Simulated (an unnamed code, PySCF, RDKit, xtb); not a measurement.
# CH6B2N+: a search for the lowest isomer, part 3 of 3

Given the formula CH6B2N+ (charge +1) and nothing else, which arrangement of the atoms is the most stable in the gas at 298.15 K, and what are its properties?

xtb, the unnamed code and PySCF; isolated molecules. Earlier steps stand in the parts before.

## 12. Putting it together

Energies in kcal/mol from c789c; G adds the thermal terms to the CCSD(T)/def2-TZVP energy.

| label | SMILES | spin | PBE-D3(BJ)/def2-SVP | HF/def2-TZVP | MP2/def2-TZVP | CCSD(T)/def2-TZVP | G | share at equilibrium | T1 |
| --- | --- | --- | --- | --- | --- | --- | --- | --- | --- |
| c789c | [CH3][B]12[H][BH]1[NH]2 ‡ | singlet | 0.0 | 0.0 | 0.0 | 0.0 | 0.0 | 100.0 % | 0.012 |
| c390a | [CH3]1[BH]2[NH][BH]12 ‡ | singlet | 10.5 | 16.7 | 10.7 | 11.8 | 12.6 | < 0.1 % | 0.012 |
| c081a | [CH3][N]1[BH]2[H][BH]21 ‡ | singlet | 19.2 | 17.4 | 18.0 | 17.7 | 16.2 | < 0.1 % | 0.012 |

‡ marks the bonded skeleton alone, with all bonds drawn single: no Lewis structure was assigned that passes a check against the bond lengths.

Lowest found: c789c, `[CH3][B]12[H][BH]1[NH]2` ‡, a singlet of point group Cs. Bond lengths: C1–B3 1.525 Å, B2–N4 1.388 Å, B3–N4 1.396 Å, B2–H5 1.199 Å, B2–H6 1.338 Å, N4–H7 1.025 Å, C1–H8 1.112 Å, C1–H9 1.112 Å, C1–H10 1.108 Å. Some angles: C1–B3–N4 150.1°, B2–N4–B3 81.1°, B3–C1–H8 110.6°, B3–C1–H9 110.6°, B3–C1–H10 111.1°, B2–N4–H7 138.7°, B3–N4–H7 140.2°, N4–B2–H5 144.3°, N4–B2–H6 100.6°, H8–C1–H9 106.2°. H6 bridges B2 and B3 (1.338 and 1.417 Å).

```xyz
10

C    -1.8841    1.4642    2.3421
B    -1.6127   -0.6518   -0.1585
B    -1.6227    0.6903    1.0544
N    -1.0858    0.6300   -0.2329
H    -1.7517   -1.6837   -0.7527
H    -2.1386   -0.6295    1.0711
H    -0.5698    1.2132   -0.8996
H    -1.4359    0.9366    3.2127
H    -2.9756    1.5280    2.5457
H    -1.4656    2.4883    2.2845
```

‡ marks the bonded skeleton alone, with all bonds drawn single: no Lewis structure was assigned that passes a check against the bond lengths.

## 13. Density, orbitals and dipole (PBE0/def2-TZVPD)

Input file input.yaml:

```yaml
crystal:
  periodic: [false, false, false]
  atoms:
    - {symbol: C, position_ang: [-1.884053, 1.464158, 2.342108]}
    - {symbol: B, position_ang: [-1.612717, -0.651774, -0.158507]}
    - {symbol: B, position_ang: [-1.622690, 0.690299, 1.054428]}
    - {symbol: "N", position_ang: [-1.085784, 0.629958, -0.232853]}
    - {symbol: H, position_ang: [-1.751656, -1.683668, -0.752691]}
    - {symbol: H, position_ang: [-2.138603, -0.629485, 1.071077]}
    - {symbol: H, position_ang: [-0.569804, 1.213159, -0.899616]}
    - {symbol: H, position_ang: [-1.435908, 0.936606, 3.212716]}
    - {symbol: H, position_ang: [-2.975607, 1.528015, 2.545742]}
    - {symbol: H, position_ang: [-1.465584, 2.488334, 2.284522]}
basis:
  gaussian:
    orbitals: def2-TZVPD
total_charge: 1
hamiltonian:
  xc: pbe0
output: {forces: true, orbitals: {seedname: orbitals}}
```

Command:

```sh
$ dft run input.yaml --threads 2 --pin off --max-ram 4350MiB --events-out events.jsonl --progress --plain --runs-dir runs
```

The log of the run, shortened:

```text
Warning: RAYON_NUM_THREADS=2 ignored (pool sized by the plan → 2); use --threads N
Functional definition: PBE0
  name "PBE0"
[...]
989 factors; their error is unknown
[...]
mean field -3967.47956830 eV, -145.8021848810 hartree, gradient 1.0e-5 eV, S^2 0.000000; 0 other end points of the search recorded, 0 dependent functions left out
[...]
reference -3967.47959818 eV, -145.8021859788 hartree; 14, 14 occupied and 188, 188 virtual orbitals, 989 factors
[...]
Atom 5 at    -2.138603    -0.629485     1.071077 Å, force     0.143218     0.161497    -0.192119 eV/Å
Atom 6 at    -0.569804     1.213159    -0.899616 Å, force    -0.327569    -0.365726     0.422654 eV/Å
Atom 7 at    -1.435908     0.936606     3.212716 Å, force    -0.197164     0.250012    -0.417758 eV/Å
Atom 8 at    -2.975607     1.528015     2.545742 Å, force     0.513562    -0.023293    -0.111003 eV/Å
Atom 9 at    -1.465584     2.488334     2.284522 Å, force    -0.202954    -0.490646     0.033357 eV/Å
Dipole moment:     0.041770    -0.170563    -0.246683 e Å
```

Run time: 2.2 s. Hardware: 2 threads of Intel Xeon 6975P-C (Granite Rapids), shared host.

## 14. Frequencies after a tight-binding relaxation (GFN2-xTB)

Input file start.xyz:

```xyz
10
c789c
C     -1.884053     1.464158     2.342108
B     -1.612717    -0.651774    -0.158507
B     -1.622690     0.690299     1.054428
N     -1.085784     0.629958    -0.232853
H     -1.751656    -1.683668    -0.752691
H     -2.138603    -0.629485     1.071077
H     -0.569804     1.213159    -0.899616
H     -1.435908     0.936606     3.212716
H     -2.975607     1.528015     2.545742
H     -1.465584     2.488334     2.284522
```

Command:

```sh
$ xtb start.xyz --gfn 2 --ohess tight --chrg 1
```

The log of the run, shortened:

```text
[...]
         ::                     SUMMARY                     ::
         :::::::::::::::::::::::::::::::::::::::::::::::::::::
         :: total energy             -10.164392566427 Eh    ::
         :: gradient norm              0.000207859451 Eh/a0 ::
         :: HOMO-LUMO gap              5.023604868914 eV    ::
         ::.................................................::
         :: SCC energy               -10.322401213057 Eh    ::
         :: -> isotropic ES            0.131319011681 Eh    ::
         :: -> anisotropic ES         -0.010213445371 Eh    ::
         :: -> anisotropic XC          0.005455523445 Eh    ::
         :: -> dispersion             -0.002879934823 Eh    ::
         :: repulsion energy           0.158008646629 Eh    ::
         :: add. restraining           0.000000000000 Eh    ::
         :: total charge               1.000000000000 e     ::
         :::::::::::::::::::::::::::::::::::::::::::::::::::::
[...]
          | TOTAL ENERGY              -10.164392566433 Eh   |
          | TOTAL ENTHALPY            -10.083148704197 Eh   |
          | TOTAL FREE ENERGY         -10.118306034516 Eh   |
          | GRADIENT NORM               0.000207260017 Eh/α |
[...]
```

## 15. Electronic excitations (TD-PBE0/def2-SVPD)

An in-house driver calls PySCF's response routines at TD-PBE0/def2-SVPD; it has no typed input.

The log of the run:

```text
coarse grid: 8040 points
cycle   1  E = -145.6084890019  dE =  6.174e-01  |g| = 3.153e-01  |ddm| = 4.450e+00
cycle   2  E = -145.6075431005  dE =  9.459e-04  |g| = 3.349e-01  |ddm| = 8.085e-01
cycle   3  E = -145.6342486886  dE = -2.671e-02  |g| = 6.069e-02  |ddm| = 3.995e-01
cycle   4  E = -145.6349292120  dE = -6.805e-04  |g| = 2.800e-02  |ddm| = 7.920e-02
cycle   5  E = -145.6351160773  dE = -1.869e-04  |g| = 2.649e-03  |ddm| = 3.102e-02
cycle   6  E = -145.6351176290  dE = -1.552e-06  |g| = 1.053e-03  |ddm| = 5.735e-03
final grid: 76848 points
cycle   7  E = -145.6531967454  dE = -2.028e-05  |g| = 5.768e-03  |ddm| = 6.061e-02
cycle   8  E = -145.6531933570  dE =  3.388e-06  |g| = 7.019e-03  |ddm| = 1.346e-02
cycle   9  E = -145.6532049934  dE = -1.164e-05  |g| = 8.741e-04  |ddm| = 7.168e-03
cycle  10  E = -145.6532051779  dE = -1.844e-07  |g| = 1.325e-04  |ddm| = 1.078e-03
cycle  11  E = -145.6532051817  dE = -3.885e-09  |g| = 4.562e-05  |ddm| = 2.658e-04
cycle  12  E = -145.6532051824  dE = -6.129e-10  |g| = 5.983e-06  |ddm| = 9.225e-05
converged SCF energy = -145.6532051824

Static polarisability (au): isotropic 41.224, principal 30.344 39.377 53.951

Singlet excitations
state   eV       nm        f      main configurations
  1   7.5961    163.2   0.00438   H->L 0.92
  2   7.9823    155.3   0.00014   H-2->L 0.91
  3   8.1718    151.7   0.00149   H->L+1 0.96
  4   8.4199    147.3   0.01993   H-1->L 0.92
  5   8.5976    144.2   0.02082   H-2->L+1 0.90
  6   8.7578    141.6   0.13764   H-1->L+1 0.78, H->L+2 0.09
  7   9.0520    137.0   0.00357   H-3->L 0.82
  8   9.4953    130.6   0.06734   H-4->L 0.69, H-2->L+2 0.12, H-1->L+1 0.08

Triplet excitations (Tamm-Dancoff, eV): 6.6235 7.0101 7.3877
```

The roots found:

| excited state | energy (eV) | strength |
| --- | --- | --- |
| 1 | 7.596 | 0.0044 |
| 2 | 7.982 | 0.0001 |
| 3 | 8.172 | 0.0015 |
| 4 | 8.420 | 0.0199 |
| 5 | 8.598 | 0.0208 |
| 6 | 8.758 | 0.1376 |
| 7 | 9.052 | 0.0036 |
| 8 | 9.495 | 0.0673 |

## 16. NMR shieldings (GIAO PBE0/pcSseg-1)

An in-house driver calls PySCF's response routines at GIAO PBE0/pcSseg-1; it has no typed input.

The log of the run:

```text
coarse grid: 8040 points
cycle   1  E = -145.6841845213  dE =  6.506e-01  |g| = 3.225e-01  |ddm| = 2.701e+00
cycle   2  E = -145.6826177349  dE =  1.567e-03  |g| = 3.469e-01  |ddm| = 5.240e-01
cycle   3  E = -145.7104354323  dE = -2.782e-02  |g| = 6.057e-02  |ddm| = 2.469e-01
cycle   4  E = -145.7110811977  dE = -6.458e-04  |g| = 2.824e-02  |ddm| = 4.968e-02
cycle   5  E = -145.7112632179  dE = -1.820e-04  |g| = 2.815e-03  |ddm| = 1.848e-02
cycle   6  E = -145.7112648805  dE = -1.663e-06  |g| = 1.190e-03  |ddm| = 3.250e-03
final grid: 76848 points
cycle   7  E = -145.7295576149  dE = -2.148e-05  |g| = 5.930e-03  |ddm| = 1.688e-02
cycle   8  E = -145.7295544831  dE =  3.132e-06  |g| = 7.118e-03  |ddm| = 8.266e-03
cycle   9  E = -145.7295661605  dE = -1.168e-05  |g| = 8.766e-04  |ddm| = 4.367e-03
cycle  10  E = -145.7295663402  dE = -1.797e-07  |g| = 1.674e-04  |ddm| = 6.318e-04
cycle  11  E = -145.7295663459  dE = -5.705e-09  |g| = 5.075e-05  |ddm| = 1.476e-04
cycle  12  E = -145.7295663467  dE = -7.317e-10  |g| = 6.522e-06  |ddm| = 4.510e-05
converged SCF energy = -145.7295663467

GIAO shielding tensors (ppm)
atom      isotropic    diamagn.    paramagn.     s11        s22        s33       span
  0 C      186.565     256.032     -69.467    164.221    192.805    202.669     38.448
  1 B       77.591     198.267    -120.676     -1.319     95.950    138.142    139.462
  2 B       72.613     199.671    -127.058    -22.240    113.265    126.813    149.052
  3 N       67.219     327.448    -260.229    -39.691    -28.867    270.216    309.907
  4 H       24.405      27.028      -2.623     23.176     23.564     26.476      3.300
  5 H       23.405      25.955      -2.550     20.831     24.104     25.281      4.449
  6 H       21.743      30.927      -9.184     18.866     21.398     24.963      6.097
  7 H       29.022      28.060       0.962     24.834     25.717     36.515     11.682
  8 H       29.019      23.241       5.778     24.828     25.719     36.510     11.682
  9 H       28.493      27.924       0.569     23.784     26.273     35.423     11.640
```

Isotropic shieldings (absolute, not shifts):

| atoms | shielding (ppm) |
| --- | --- |
| C1 | 186.6 |
| B2 | 77.6 |
| B3 | 72.6 |
| N4 | 67.2 |
| H5 | 24.41 |
| H6 | 23.41 |
| H7 | 21.74 |
| H8 | 29.02 |
| H9 | 29.02 |
| H10 | 28.49 |

## 17. One electron fewer at the same geometry (PBE0/def2-TZVPD)

input.yaml: that of step 13 with these lines changed.

```diff
@@ -6,3 +6,3 @@
     - {symbol: B, position_ang: [-1.622690, 0.690299, 1.054428]}
-    - {symbol: "N", position_ang: [-1.085784, 0.629958, -0.232853]}
+    - {symbol: N, position_ang: [-1.085784, 0.629958, -0.232853]}
     - {symbol: H, position_ang: [-1.751656, -1.683668, -0.752691]}
@@ -14,7 +14,5 @@
 basis:
-  gaussian:
-    orbitals: def2-TZVPD
-total_charge: 1
-hamiltonian:
-  xc: pbe0
-output: {forces: true, orbitals: {seedname: orbitals}}
+  gaussian: {orbitals: def2-TZVPD}
+total_charge: 2
+magnetization: {spin_polarized: true, initial_magnetization: 1}
+hamiltonian: {xc: {name: PBE0}}
```

Command:

```sh
$ dft run input.yaml --threads 2 --pin off --max-ram 4350MiB --events-out events.jsonl --progress --plain --runs-dir runs
```

The log of the run, shortened:

```text
Warning: RAYON_NUM_THREADS=2 ignored (pool sized by the plan → 2); use --threads N
[... 2 set-up lines as earlier in the session ...]
[...]
989 factors; their error is unknown
[...]
mean field -3949.22542584 eV, -145.1313575184 hartree, gradient 9.8e-6 eV, S^2 0.758104; 6 other end points of the search recorded, 0 dependent functions left out
reference -3949.22545448 eV, -145.1313585711 hartree; 14, 13 occupied and 188, 189 virtual orbitals, 989 factors
Total energy: -3949.22545448 eV, -145.1313585711 hartree
```

Wall time 20 s (2 threads of Intel Xeon 6975P-C (Granite Rapids), shared host); peak memory 0.62 GiB.

Difference from the parent: 18.25 eV.

## 18. One electron more at the same geometry (PBE0/def2-TZVPD)

input.yaml: that of step 17 with these lines changed.

```diff
@@ -6,3 +6,3 @@
     - {symbol: B, position_ang: [-1.622690, 0.690299, 1.054428]}
-    - {symbol: N, position_ang: [-1.085784, 0.629958, -0.232853]}
+    - {symbol: "N", position_ang: [-1.085784, 0.629958, -0.232853]}
     - {symbol: H, position_ang: [-1.751656, -1.683668, -0.752691]}
@@ -14,5 +14,10 @@
 basis:
-  gaussian: {orbitals: def2-TZVPD}
-total_charge: 2
-magnetization: {spin_polarized: true, initial_magnetization: 1}
-hamiltonian: {xc: {name: PBE0}}
+  gaussian:
+    orbitals: def2-TZVPD
+magnetization:
+  spin_polarized: true
+  initial_magnetization: 1
+hamiltonian:
+  xc: {name: PBE0}
+scf:
+  lower_state_search: off
```

Command:

```sh
$ dft run input.yaml --threads 2 --pin off --max-ram 4350MiB --events-out events.jsonl --progress --plain --runs-dir runs
```

The log of the run, shortened:

```text
Warning: RAYON_NUM_THREADS=2 ignored (pool sized by the plan → 2); use --threads N
[... 2 set-up lines as earlier in the session ...]
[...]
989 factors; their error is unknown
[...]
mean field -3972.17850195 eV, -145.9748675075 hartree, gradient 7.8e-6 eV, S^2 0.757489; 0 other end points of the search recorded, 0 dependent functions left out
reference -3972.17854283 eV, -145.9748690097 hartree; 15, 14 occupied and 187, 188 virtual orbitals, 989 factors
Total energy: -3972.17854283 eV, -145.9748690097 hartree
Checks for a lower state left out: stability, starts, cluster_reference, orbital_swaps, neighbouring_geometries, increment
```

It took 2.4 s on 2 threads of Intel Xeon 6975P-C (Granite Rapids), shared host.

Parent less the species with the added electron: 4.70 eV.

## 19. The triplet at the same geometry (PBE0/def2-TZVPD)

input.yaml: that of step 18 with these lines changed.

```diff
@@ -14,10 +14,5 @@
 basis:
-  gaussian:
-    orbitals: def2-TZVPD
-magnetization:
-  spin_polarized: true
-  initial_magnetization: 1
-hamiltonian:
-  xc: {name: PBE0}
-scf:
-  lower_state_search: off
+  gaussian: {orbitals: def2-TZVPD}
+hamiltonian: {xc: pbe0}
+magnetization: {spin_polarized: true, initial_magnetization: 2}
+total_charge: 1
```

Command:

```sh
$ dft run input.yaml --threads 2 --pin off --max-ram 4350MiB --events-out events.jsonl --progress --plain --runs-dir runs
```

The log of the run, shortened:

```text
Warning: RAYON_NUM_THREADS=2 ignored (pool sized by the plan → 2); use --threads N
[... 2 set-up lines as earlier in the session ...]
[...]
989 factors; their error is unknown
[...]
mean field -3960.89276844 eV, -145.5601244507 hartree, gradient 1.7e-5 eV, S^2 2.007836; 6 other end points of the search recorded, 0 dependent functions left out
reference -3960.89280207 eV, -145.5601256864 hartree; 15, 13 occupied and 187, 189 virtual orbitals, 989 factors
Total energy: -3960.89280207 eV, -145.5601256864 hartree
```

Wall time 6.9 s (2 threads of Intel Xeon 6975P-C (Granite Rapids), shared host).

It lies 6.59 eV above the singlet.

## 20. Stability of the closed-shell solution (PBE0/def2-SVP)

Input file mol.xyz:

```xyz
10
CH6B2N
C     -1.884053     1.464158     2.342108
B     -1.612717    -0.651774    -0.158507
B     -1.622690     0.690299     1.054428
N     -1.085784     0.629958    -0.232853
H     -1.751656    -1.683668    -0.752691
H     -2.138603    -0.629485     1.071077
H     -0.569804     1.213159    -0.899616
H     -1.435908     0.936606     3.212716
H     -2.975607     1.528015     2.545742
H     -1.465584     2.488334     2.284522
```

Input file calc.py:

```python
from pyscf import gto, dft

molecule = gto.M(
    atom='mol.xyz',
    verbose=3,
    max_memory=3100,
    charge=1,
    basis='def2-svp',
)

mf = dft.RKS(molecule, xc='pbe0')
mf = mf.density_fit(auxbasis='def2-universal-jkfit')
mf.max_cycle = 100
mf.grids.level = 3
mf.kernel()
if not mf.converged:
    mf = mf.newton().run(mf.mo_coeff, mf.mo_occ)

e_tot = mf.e_tot
print(f'total energy: {e_tot:.8f} hartree')
mo_i, mo_e, stable_i, stable_e = mf.stability(internal=True, external=True, return_status=True)
print('stable: internal', stable_i, 'external', stable_e)
```

Command:

```sh
$ OMP_NUM_THREADS=2 python calc.py
```

The log of the run:

```text
converged SCF energy = -145.647447991736
total energy: -145.64744799 hartree
<class 'pyscf.df.df_jk.DFRKS'> wavefunction is stable in the internal stability analysis
<class 'pyscf.df.df_jk.DFRKS'> wavefunction is stable in the real -> complex stability analysis
<class 'pyscf.df.df_jk.DFRKS'> wavefunction is stable in the RHF/RKS -> UHF/UKS stability analysis
stable: internal True external True
```

## 21. Results

What follows sums up all 3 parts.

```
                                                      quantity                                                                                value
                                        lowest structure found                                                        hydrogen-bridged, singlet, Cs
                                                 next finalist                          [CH3]1[BH]2[NH][BH]12 ‡, singlet, 12.6 kcal/mol higher in G
                     share at equilibrium, among the finalists                                                                              100.0 %
                                                        funnel  73 starts, 38 minima at GFN2-xTB, 18 screening runs, 1 rescued, 6 relaxed, 3 ranked
harmonic wavenumbers, lowest and highest (PBE-D3(BJ)/def2-SVP)                                                                     87 and 3527 cm⁻¹
                           rotational constants, same geometry                                                             0.848, 0.172, 0.147 cm⁻¹
                                 HOMO energy (PBE0/def2-TZVPD)                                                                            -15.92 eV
                                 LUMO energy (PBE0/def2-TZVPD)                                                                             -6.72 eV
                               HOMO–LUMO gap (PBE0/def2-TZVPD)                                                                              9.20 eV
                         lowest excitation (TD-PBE0/def2-SVPD)                                                                  7.60 eV (f = 0.004)
                  strongest of the states computed, same level                                                                  8.76 eV (f = 0.138)
           lowest triplet excitation, same level, Tamm-Dancoff                                                                              6.62 eV
                                    vertical ionisation energy                                                                             18.25 eV
                vertical recombination energy (electron added)                                                                              4.70 eV
                                 vertical triplet less singlet                                                                             +6.59 eV
```

In words: The search ends on a hydrogen-bridged structure, in which H6 bridges B2 and B3 (1.338 and 1.417 Å). The margin of 12.6 kcal/mol over the next finalist is beyond the usual error of the last level; it says nothing of structures that weren't ranked. PBE-D3(BJ)/def2-SVP, HF/def2-TZVP and MP2/def2-TZVP already put its bonding pattern lowest among the structures in one piece. The search is not exhaustive (a finite list of starts, one conformer a finalist), so a lower isomer can't be ruled out. Patterns outside the rules of the enumeration were met only by chance.

‡ marks the bonded skeleton alone, with all bonds drawn single: no Lewis structure was assigned that passes a check against the bond lengths.
